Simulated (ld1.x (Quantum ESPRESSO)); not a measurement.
**Ce: variants of one TM potential**

Aim: generate and test one potential in full, then change one design choice at a time and see what happens to hardness, ghosts and transferability.

The numbers are computed with ld1.x (Quantum ESPRESSO) 7.5 (BLYP, scalar-relativistic, spin-unpolarised reference atom).

1 further run of the same task is left out (set aside as unsound or not needed).

**1. Starting point**

Typed settings, in words:

```
element                        : cerium (Ce, Z = 58)
type                           : norm-conserving Troullier–Martins (Kleinman–Bylander form)
frozen core                    : [Kr] 4d10
valence charge                 : 12
reference configuration        : 4f1 5s2 5p6 5d1 6s2 6p0
partial waves                  : 5s (bound): rc 1.90 bohr; 5p (bound): rc 2.10 bohr; 5d (bound): rc 2.85 bohr; 4f (bound): rc 1.65 bohr
occupied shells without a wave : 6s
local potential                : all-electron potential smoothed inside 1.35 bohr (lloc = -1)
core correction                : a·sin(br)/r model core inside 1.55 bohr
```

The nodes and maxima of the atom's own shells, from an earlier all-electron run, set the scale for the radii.

All-electron outer shells of the reference configuration (BLYP, scalar-relativistic, ld1.x):

```csv
shell,level (eV),outermost node (bohr),outermost maximum (bohr)
4p,-210.67,0.33,0.62
4d,-110.18,0.31,0.66
5s,-40.36,0.75,1.37
5p,-22.97,0.81,1.55
4f,-5.15,–,0.71
6s,-3.59,1.82,3.72
5d,-2.87,0.92,2.18
6p,-1.20,2.16,4.96
```

**2. The first potential**

Ce.in reads:

```
 &input
   title='Ce', zed=58., rel=1, dft='BLYP', iswitch=3,
   config='[Xe] 4f1 5d1 6s2 6p0',
   nld=4, rlderiv=3.10, eminld=-5.0, emaxld=5.0, deld=0.02
 /
 &inputp
   pseudotype=2, tm=.true., lloc=-1, rcloc=1.35,
   nlcc=.true., rcore=1.55,
   file_pseudopw='Ce.UPF', file_wfcaegen='ae.wfc', file_wfcncgen='nc.wfc', file_beta='beta', file_chi='chi'
 /
4
5S  1  0   2.00   0.00  1.90  1.90  0.0
5P  2  1   6.00   0.00  2.10  2.10  0.0
5D  3  2   1.00   0.00  2.85  2.85  0.0
4F  4  3   1.00   0.00  1.65  1.65  0.0
 &test
   configts(1)='4f1 5s2 5p6 5d1 6s2 6p0'
 /
```

Run with:

```bash
ld1.x < Ce.in > Ce.out
```

What the program wrote to Ce.out (without the banner and most projector matrices):

```text
     Program LD1 v.7.5
     --------------------------- All-electron run ----------------------------

     Ce
     scalar relativistic calculation

     atomic number is 58.00
     dft =BLYP   lsd =0 sic =0 latt =0  beta=0.20 tr2=1.0E-14
     Exchange-correlation= BLYP
                           (   1   3   1   3   0   0   0)
     mesh =1255 r(mesh) = 100.94310 a.u. xmin = -7.00 dx = 0.01250
     1 Ry =  13.60569312 eV, c = 137.03599908

     n l     nl                  e(Ry)          e(Ha)          e(eV)
     1 0     1S 1( 2.00)     -2960.2597     -1480.1298    -40276.3850
     2 0     2S 1( 2.00)      -473.9672      -236.9836     -6448.6523
     2 1     2P 1( 6.00)      -424.4985      -212.2492     -5775.5962
     3 0     3S 1( 2.00)      -102.0282       -51.0141     -1388.1640
     3 1     3P 1( 6.00)       -86.2992       -43.1496     -1174.1605
     4 0     4S 1( 2.00)       -20.6185       -10.3092      -280.5288
     4 1     4P 1( 6.00)       -15.4843        -7.7422      -210.6752
     3 2     3D 1(10.00)       -63.9524       -31.9762      -870.1163
     5 0     5S 1( 2.00)        -2.9666        -1.4833       -40.3625
     5 1     5P 1( 6.00)        -1.6880        -0.8440       -22.9662
     4 2     4D 1(10.00)        -8.0979        -4.0490      -110.1778
     4 3     4F 1( 1.00)        -0.3786        -0.1893        -5.1509
     5 2     5D 1( 1.00)        -0.2110        -0.1055        -2.8710
     6 0     6S 1( 2.00)        -0.2638        -0.1319        -3.5897
     6 1     6P 1( 0.00)        -0.0882        -0.0441        -1.1995

     final scf error:  9.6E-15 reached in  37 iterations

     Etot =  -17722.413588 Ry,   -8861.206794 Ha, -241125.720673 eV

     Ekin =   18785.749501 Ry,    9392.874750 Ha,  255593.142791 eV
     Encl =  -42928.656852 Ry,  -21464.328426 Ha, -584074.131307 eV
     Eh   =    6840.375810 Ry,    3420.187905 Ha,   93068.054118 eV
     Exc  =    -419.882047 Ry,    -209.941023 Ha,   -5712.786275 eV

     normalization and overlap integrals

     s(1S/1S) =  1.000000  <r> =   0.0246  <r2> =    0.0008  r(max) =   0.0158
     s(2S/2S) =  1.000000  <r> =   0.1052  <r2> =    0.0131  r(max) =   0.0887
     s(2P/2P) =  1.000000  <r> =   0.0924  <r2> =    0.0104  r(max) =   0.0717
     s(3S/3S) =  1.000000  <r> =   0.2787  <r2> =    0.0887  r(max) =   0.2534
     s(3P/3P) =  1.000000  <r> =   0.2767  <r2> =    0.0888  r(max) =   0.2502
     s(4S/4S) =  1.000000  <r> =   0.6373  <r2> =    0.4582  r(max) =   0.5928
     s(4P/4P) =  1.000000  <r> =   0.6749  <r2> =    0.5177  r(max) =   0.6154
     s(3D/3D) =  1.000000  <r> =   0.2536  <r2> =    0.0758  r(max) =   0.2049
     s(5S/5S) =  1.000000  <r> =   1.5163  <r2> =    2.5837  r(max) =   1.3697
     s(5P/5P) =  1.000000  <r> =   1.7613  <r2> =    3.5187  r(max) =   1.5520
     s(4D/4D) =  1.000000  <r> =   0.7445  <r2> =    0.6427  r(max) =   0.6551
     s(4F/4F) =  1.000000  <r> =   1.1062  <r2> =    1.6321  r(max) =   0.7061
     s(5D/5D) =  1.000000  <r> =   2.9636  <r2> =   10.6471  r(max) =   2.1751
     s(6S/6S) =  1.000000  <r> =   4.3452  <r2> =   21.4439  r(max) =   3.7231
     s(6P/6P) =  1.000000  <r> =   6.0921  <r2> =   42.8975  r(max) =   4.9632

     ------------------------ End of All-electron run ------------------------

     --------------------- Generating NC pseudopotential ---------------------

      Generating local potential from pseudized AE potential:
      Matching radius rcloc =   1.3500

      Local pseudo, rcloc= 1.336 Estimated cut-off energy=    13.79 Ry

      Computing core charge for nlcc:

       r > 1.55 : true rho core
       r < 1.55 : rho core = a sin(br)/r    a=   1.61  b=   1.83

      Integrated core pseudo-charge :   3.50

      Wfc   5S  rcut= 1.896  Using Troullier-Martins method

      Wfc   5P  rcut= 2.095  Using Troullier-Martins method

      Wfc   5D  rcut= 2.828  Using Troullier-Martins method

      Wfc   4F  rcut= 1.632  Using Troullier-Martins method

       Warning: n=2, l=0 expected 1 nodes, found 2
       Setting wfc to zero for this iteration
       (This warning will only be printed once per wavefunction)

     ------------------- End of pseudopotential generation -------------------

     [... the all-electron block is printed once more ...]


     Computing logarithmic derivative in   3.10597

       Warning: n=4, l=3 expected 0 nodes, found 1
       Setting wfc to zero for this iteration
       (This warning will only be printed once per wavefunction)

     Message from routine run_pseudo:
     Warning: convergence not achieved
     Computing logarithmic derivative in   3.10597
     Computing the partial wave expansion
     R is outside the sphere for l=    0 j= 0.00
     R is outside the sphere for l=    1 j= 0.00
     R is outside the sphere for l=    2 j= 0.00
     R is outside the sphere for l=    3 j= 0.00

     ---------------------- Testing the pseudopotential ----------------------

     Ce
     scalar relativistic calculation

     atomic number is 58.00   valence charge is 12.00
     dft =BLYP   lsd =0 sic =0 latt =0  beta=0.20 tr2=1.0E-14
     mesh =1255 r(mesh) = 100.94310 xmin = -7.00 dx = 0.01250

     n l     nl             e AE (Ry)        e PS (Ry)    De AE-PS (Ry)
     4 3     4F   1( 1.00)       -0.37858       -0.37858       -0.00000
     1 0     5S   1( 2.00)       -2.96659       -2.96660        0.00001
     2 1     5P   1( 6.00)       -1.68798       -1.68799        0.00001
     3 2     5D   1( 1.00)       -0.21101       -0.21101        0.00000
     2 0     6S   1( 2.00)       -0.26384       -0.26384        0.00000
     3 1     6P   1( 0.00)       -0.08816       -0.09605        0.00788  !

     eps = 5.6E-12  iter =201

     Etot =  -17722.413588 Ry,   -8861.206794 Ha, -241125.720673 eV
     Etotps =   -68.152113 Ry,     -34.076057 Ha,    -927.256736 eV

     Ekin =      32.489893 Ry,      16.244947 Ha,     442.047519 eV
     Encl =    -150.275335 Ry,     -75.137667 Ha,   -2044.600090 eV
     Ehrt =      51.313706 Ry,      25.656853 Ha,     698.158535 eV
     Ecxc =     -11.710800 Ry,      -5.855400 Ha,    -159.333549 eV
     (Ecc =      -1.732833 Ry,      -0.866417 Ha,     -23.576396 eV)
     Epseu=      10.030422 Ry,       5.015211 Ha,     136.470850 eV

     ---------------------- End of pseudopotential test ----------------------
```

Wall time 17 s (1 thread, shared host). This counts the later configuration tests of the new file too.

Partial waves on a coarse radial grid (AE all-electron, PS pseudo):

| r (bohr) | 5s AE | 5s PS |
| --- | --- | --- |
| 0.143 | 0.1554 | 0.0647 |
| 0.285 | 0.1419 | 0.1342 |
| 0.428 | -0.4344 | 0.2152 |
| 0.570 | -0.4734 | 0.3120 |
| 0.713 | -0.1216 | 0.4296 |
| 0.855 | 0.3041 | 0.5647 |
| 0.998 | 0.6461 | 0.7082 |
| 1.140 | 0.8571 | 0.8356 |
| 1.283 | 0.9530 | 0.9212 |
| 1.425 | 0.9618 | 0.9452 |
| 1.568 | 0.9134 | 0.9092 |
| 1.710 | 0.8327 | 0.8323 |
| 1.853 | 0.7364 | 0.7364 |
| 1.995 | 0.6378 | 0.6378 |
| 2.138 | 0.5427 | 0.5427 |
| 2.280 | 0.4565 | 0.4565 |
| 2.423 | 0.3796 | 0.3796 |
| 2.565 | 0.3135 | 0.3135 |
| 2.708 | 0.2569 | 0.2569 |
| 2.850 | 0.2097 | 0.2097 |
| 2.992 | 0.1704 | 0.1704 |
| 3.135 | 0.1377 | 0.1377 |
| 3.278 | 0.1110 | 0.1110 |
| 3.420 | 0.0893 | 0.0893 |
| 3.563 | 0.0716 | 0.0716 |
| 3.705 | 0.0574 | 0.0574 |

(Continued in part 2 of 3.)
